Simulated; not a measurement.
# CH4BBr: reaction (1,2-elimination)

Wanted: the energy profile along the reaction (1,2-elimination), from relaxed end points and a band of images. Meant to form: H4–Br2; to break: B1–Br2, H4–C3. The start is a guess near the saddle point, from which both ends are pulled out.

All numbers below are computed with an electronic-structure code (RKS B3LYP-D4/def2-mTZVP).

## 1. The starting structure

Bond lengths: B1–Br2 2.378 Å, B1–C3 1.459 Å, B1–H4 1.375 Å, B1–H5 1.154 Å, C3–H6 1.080 Å, C3–H7 1.079 Å. Angles: Br2–B1–C3 102.5°, Br2–B1–H4 57.2°, Br2–B1–H5 112.9°, C3–B1–H4 58.9°, C3–B1–H5 141.1°, H4–B1–H5 130.4°, B1–C3–H6 121.1°, B1–C3–H7 126.9°, H6–C3–H7 111.6°.

Coordinates:

```xyz
7

B     0.1349   -0.3459    0.7009
Br    2.2948   -0.1534   -0.2754
C    -0.7459    0.0003   -0.4092
H     0.4658    0.6544   -0.1829
H     0.1626   -0.3632    1.8544
H    -1.7184    0.4370   -0.2352
H    -0.5938   -0.2292   -1.4527
```

## 2. A restrained relaxation towards end A

Springs on the bonds that form and break draw the guess towards this end; the thresholds are loose.

Contents of input.yaml:

```yaml
crystal:
  periodic: [false, false, false]
  atoms:
    - { symbol: B, position_ang: [0.1349, -0.3459, 0.7009] }
    - { symbol: Br, position_ang: [2.2948, -0.1534, -0.2754] }
    - { symbol: C, position_ang: [-0.7459, 0.0003, -0.4092] }
    - { symbol: H, position_ang: [0.4658, 0.6544, -0.1829] }
    - { symbol: H, position_ang: [0.1626, -0.3632, 1.8544] }
    - { symbol: H, position_ang: [-1.7184, 0.437, -0.2352] }
    - { symbol: H, position_ang: [-0.5938, -0.2292, -1.4527] }
basis:
  gaussian: { orbitals: def2-mTZVP }
hamiltonian:
  xc: b3lyp
  dispersion: d4
relax:
  f_tol: 0.15
  max_steps: 25
  restrain:
    - { distance: [3, 1], at: 2.81, k: 30.0 }
    - { distance: [0, 1], at: 2.04, k: 30.0 }
    - { distance: [3, 2], at: 1.07, k: 30.0 }
```

Run with:

```
$ dft run input.yaml --threads 2 --pin off --max-ram 3072MiB --backend cpu --events-out ev --progress --plain --runs-dir out
```

The log of the run:

```text
Warning: RAYON_NUM_THREADS=2 ignored (pool sized by the plan → 2); use --threads N
The last accepted step is kept in <dir> (removed where the run ends without a failure and the disk answers)
Engine: dft, aarch64-unknown-linux-gnu
Functional definition: B3LYP
  parameter a0 = 0.2
  parameter ax = 0.72
  parameter ac = 0.81
  exchange = (1 - a0 - ax)*slater_x + ax*b88_x + a0*exact_x
  correlation = (1 - ac)*vwn_rpa_c + ac*lyp_c
872 factors; integrals over basis functions are off by at most 6.9e-4 eV
mean field evaluation 1: about -71817.9251 eV, gradient 5.3e1 eV
mean field evaluation 2: about -71810.7252 eV, gradient 6.8e1 eV
mean field evaluation 4: about -71824.5645 eV, gradient 5.2e0 eV
mean field evaluation 8: about -71824.6465 eV, gradient 7.2e-2 eV
mean field evaluation 16: about -71824.6465 eV, gradient 3.7e-5 eV
mean field -71824.64647681 eV, -2639.5070735288 hartree, gradient 3.7e-5 eV, S^2 0.000000; 0 other end points of the search recorded, 0 dependent functions left out
the calculation of the forces begins
reference -71824.64671096 eV, -2639.5070821338 hartree; 25, 25 occupied and 61, 61 virtual orbitals, 872 factors
relax step   1: F+E_penalty+E_count = -71824.82686855 eV  Δ(F+E_penalty+E_count) = +0.000e0 eV  max|allowed force component| = 1.885e0 eV/Å  E_restraint = 13.10652625 eV  max|allowed force component, restraints' pulls added| = 3.252e1 eV/Å  Δτ_max = 0.0000 Å  (25 SCF iters, accepted)
  distance H 3 - Br 1 = 2.0016 Å
  distance B 0 - Br 1 = 2.3781 Å
  distance H 3 - C 2 = 1.3954 Å
these checks for a lower state are left out or cut short: starts, cluster_reference, orbital_swaps, neighbouring_geometries, increment
872 factors; integrals over basis functions are off by at most 7.7e-4 eV
mean field -71825.26964219 eV, -2639.5299744341 hartree, gradient 1.6e-5 eV, S^2 0.000000; 0 other end points of the search recorded, 0 dependent functions left out
the calculation of the forces begins
reference -71825.26987520 eV, -2639.5299829971 hartree; 25, 25 occupied and 61, 61 virtual orbitals, 872 factors
relax step   2: F+E_penalty+E_count = -71825.44177940 eV  Δ(F+E_penalty+E_count) = -6.149e-1 eV  max|allowed force component| = 1.690e0 eV/Å  E_restraint = 5.86120919 eV  max|allowed force component, restraints' pulls added| = 2.023e1 eV/Å  Δτ_max = 0.1949 Å  (28 SCF iters, accepted)
  distance H 3 - Br 1 = 2.2837 Å
  distance B 0 - Br 1 = 2.3292 Å
  distance H 3 - C 2 = 1.2436 Å
these checks for a lower state are left out or cut short: starts, cluster_reference, orbital_swaps, neighbouring_geometries, increment
872 factors; integrals over basis functions are off by at most 8.8e-4 eV
mean field -71825.85844981 eV, -2639.5516127149 hartree, gradient 1.7e-5 eV, S^2 0.000000; 0 other end points of the search recorded, 0 dependent functions left out
the calculation of the forces begins
reference -71825.85868271 eV, -2639.5516212739 hartree; 25, 25 occupied and 61, 61 virtual orbitals, 872 factors
relax step   3: F+E_penalty+E_count = -71826.03056289 eV  Δ(F+E_penalty+E_count) = -5.888e-1 eV  max|allowed force component| = 2.124e0 eV/Å  E_restraint = 1.58135238 eV  max|allowed force component, restraints' pulls added| = 8.647e0 eV/Å  Δτ_max = 0.1975 Å  (28 SCF iters, accepted)
  distance H 3 - Br 1 = 2.5380 Å
  distance B 0 - Br 1 = 2.2109 Å
  distance H 3 - C 2 = 1.1170 Å
these checks for a lower state are left out or cut short: starts, cluster_reference, orbital_swaps, neighbouring_geometries, increment
872 factors; integrals over basis functions are off by at most 8.9e-4 eV
mean field evaluation 32: about -71826.4068 eV, gradient 2.8e-1 eV
mean field -71826.43545389 eV, -2639.5728172238 hartree, gradient 1.3e-5 eV, S^2 0.000000; 0 other end points of the search recorded, 0 dependent functions left out
the calculation of the forces begins
reference -71826.43568778 eV, -2639.5728258193 hartree; 25, 25 occupied and 61, 61 virtual orbitals, 872 factors
relax step   4: F+E_penalty+E_count = -71826.60922477 eV  Δ(F+E_penalty+E_count) = -5.787e-1 eV  max|allowed force component| = 1.635e0 eV/Å  E_restraint = 0.08224721 eV  max|allowed force component, restraints' pulls added| = 2.122e0 eV/Å  Δτ_max = 0.1949 Å  (28 SCF iters, accepted)
  distance H 3 - Br 1 = 2.7467 Å
  distance B 0 - Br 1 = 2.0672 Å
  distance H 3 - C 2 = 1.0971 Å
these checks for a lower state are left out or cut short: starts, cluster_reference, orbital_swaps, neighbouring_geometries, increment
872 factors; integrals over basis functions are off by at most 9.0e-4 eV
mean field -71826.78747257 eV, -2639.5857536719 hartree, gradient 1.9e-5 eV, S^2 0.000000; 0 other end points of the search recorded, 0 dependent functions left out
the calculation of the forces begins
reference -71826.78770841 eV, -2639.5857623386 hartree; 25, 25 occupied and 61, 61 virtual orbitals, 872 factors
relax step   5: F+E_penalty+E_count = -71826.96300203 eV  Δ(F+E_penalty+E_count) = -3.538e-1 eV  max|allowed force component| = 1.048e0 eV/Å  E_restraint = 0.01482811 eV  max|allowed force component, restraints' pulls added| = 1.253e0 eV/Å  Δτ_max = 0.2000 Å  (28 SCF iters, accepted)
  distance H 3 - Br 1 = 2.7888 Å
  distance B 0 - Br 1 = 2.0417 Å
  distance H 3 - C 2 = 1.0932 Å
these checks for a lower state are left out or cut short: starts, cluster_reference, orbital_swaps, neighbouring_geometries, increment
872 factors; integrals over basis functions are off by at most 9.0e-4 eV
mean field -71826.96500854 eV, -2639.5922779984 hartree, gradient 2.0e-5 eV, S^2 0.000000; 0 other end points of the search recorded, 0 dependent functions left out
the calculation of the forces begins
reference -71826.96524589 eV, -2639.5922867207 hartree; 25, 25 occupied and 61, 61 virtual orbitals, 872 factors
relax step   6: F+E_penalty+E_count = -71827.14108176 eV  Δ(F+E_penalty+E_count) = -1.781e-1 eV  max|allowed force component| = 9.847e-1 eV/Å  E_restraint = 0.01736725 eV  max|allowed force component, restraints' pulls added| = 5.851e-1 eV/Å  Δτ_max = 0.2000 Å  (27 SCF iters, accepted)
  distance H 3 - Br 1 = 2.8188 Å
  distance B 0 - Br 1 = 2.0158 Å
  distance H 3 - C 2 = 1.0923 Å
these checks for a lower state are left out or cut short: starts, cluster_reference, orbital_swaps, neighbouring_geometries, increment
872 factors; integrals over basis functions are off by at most 8.7e-4 eV
mean field -71827.04863944 eV, -2639.5953513772 hartree, gradient 2.1e-5 eV, S^2 0.000000; 0 other end points of the search recorded, 0 dependent functions left out
the calculation of the forces begins
reference -71827.04887793 eV, -2639.5953601415 hartree; 25, 25 occupied and 61, 61 virtual orbitals, 872 factors
relax step   7: F+E_penalty+E_count = -71827.22494132 eV  Δ(F+E_penalty+E_count) = -8.386e-2 eV  max|allowed force component| = 1.173e0 eV/Å  E_restraint = 0.02656380 eV  max|allowed force component, restraints' pulls added| = 3.626e-1 eV/Å  Δτ_max = 0.2000 Å  (27 SCF iters, accepted)
  distance H 3 - Br 1 = 2.8305 Å
  distance B 0 - Br 1 = 2.0047 Å
  distance H 3 - C 2 = 1.0803 Å
these checks for a lower state are left out or cut short: starts, cluster_reference, orbital_swaps, neighbouring_geometries, increment
872 factors; integrals over basis functions are off by at most 8.7e-4 eV
mean field evaluation 64: about -71827.0832 eV, gradient 1.4e-5 eV
mean field -71827.08318352 eV, -2639.5966208488 hartree, gradient 1.4e-5 eV, S^2 0.000000; 0 other end points of the search recorded, 0 dependent functions left out
the calculation of the forces begins
reference -71827.08342309 eV, -2639.5966296528 hartree; 25, 25 occupied and 61, 61 virtual orbitals, 872 factors
relax step   8: F+E_penalty+E_count = -71827.25760636 eV  Δ(F+E_penalty+E_count) = -3.267e-2 eV  max|allowed force component| = 9.589e-1 eV/Å  E_restraint = 0.03161817 eV  max|allowed force component, restraints' pulls added| = 4.360e-1 eV/Å  Δτ_max = 0.2000 Å  (27 SCF iters, accepted)
  distance H 3 - Br 1 = 2.8361 Å
  distance B 0 - Br 1 = 2.0046 Å
  distance H 3 - C 2 = 1.0833 Å
these checks for a lower state are left out or cut short: starts, cluster_reference, orbital_swaps, neighbouring_geometries, increment
872 factors; integrals over basis functions are off by at most 8.3e-4 eV
mean field -71827.09392498 eV, -2639.5970155902 hartree, gradient 9.1e-6 eV, S^2 0.000000; 0 other end points of the search recorded, 0 dependent functions left out
the calculation of the forces begins
reference -71827.09416518 eV, -2639.5970244174 hartree; 25, 25 occupied and 61, 61 virtual orbitals, 872 factors
relax step   9: F+E_penalty+E_count = -71827.26853348 eV  Δ(F+E_penalty+E_count) = -1.093e-2 eV  max|allowed force component| = 1.075e0 eV/Å  E_restraint = 0.02802175 eV  max|allowed force component, restraints' pulls added| = 7.195e-2 eV/Å  Δτ_max = 0.1049 Å  (27 SCF iters, accepted)
  distance H 3 - Br 1 = 2.8256 Å
  distance B 0 - Br 1 = 2.0010 Å
  distance H 3 - C 2 = 1.0802 Å
872 factors; integrals over basis functions are off by at most 8.3e-4 eV
mean field -71827.09392498 eV, -2639.5970155902 hartree, gradient 9.1e-6 eV, S^2 0.000000; 1 other end points of the search recorded, 0 dependent functions left out
the calculation of the forces begins
reference -71827.09416518 eV, -2639.5970244174 hartree; 25, 25 occupied and 61, 61 virtual orbitals, 872 factors
Total energy: -71827.26877368 eV, -2639.6034411615 hartree
Atom 0 at     0.402640    -0.365592     0.624692 Å, force     1.074570     0.221388    -0.213291 eV/Å
Atom 1 at     2.336975     0.008561     0.274747 Å, force    -0.671237    -0.334315     0.382973 eV/Å
Atom 2 at    -0.553668     0.249420    -0.412578 Å, force    -0.159473    -0.227855     0.127841 eV/Å
Atom 3 at     0.004108     0.960777    -1.003999 Å, force    -0.230625     0.330769    -0.350067 eV/Å
Atom 4 at     0.172453    -1.024439     1.575723 Å, force    -0.033910    -0.033840     0.028492 eV/Å
Atom 5 at    -1.442495     0.710075     0.028298 Å, force     0.018162     0.005478    -0.016963 eV/Å
Atom 6 at    -0.920012    -0.538802    -1.086982 Å, force     0.002514     0.038375     0.041015 eV/Å
Dipole moment:    -0.378378    -0.011583    -0.051497 e Å
```

Run time: 19 s. Hardware: 2 threads of Arm Neoverse V1, shared host; peak memory 0.17 GiB.

The steps of the relaxation:

```tsv
step	energy from step 1 (eV)	largest force component (eV/Å)
1	0.0000	1.8853
2	-0.6149	1.6896
3	-1.2037	2.1236
4	-1.7824	1.6354
5	-2.1361	1.0477
6	-2.3142	0.9847
7	-2.3981	1.1730
8	-2.4307	0.9589
9	-2.4417	1.0746
```

Step 1 is the start. Energies and forces in the table leave out the springs, which the log lists apart; the run stops on the force with the springs' pull added.

After: Bond lengths: B1–Br2 2.001 Å, B1–C3 1.539 Å, C3–H4 1.080 Å, B1–H5 1.180 Å, C3–H6 1.094 Å, C3–H7 1.100 Å. Angles: Br2–B1–C3 114.1°, Br2–B1–H5 115.7°, C3–B1–H5 130.2°, B1–C3–H4 108.1°, B1–C3–H6 113.7°, B1–C3–H7 109.5°, H4–C3–H6 111.3°, H4–C3–H7 107.9°, H6–C3–H7 106.2°.

Pairs that crossed the distance rule for bonds on the way: came closer C3–H4; moved apart B1–H4.

(Continued in part 2 of 4.)
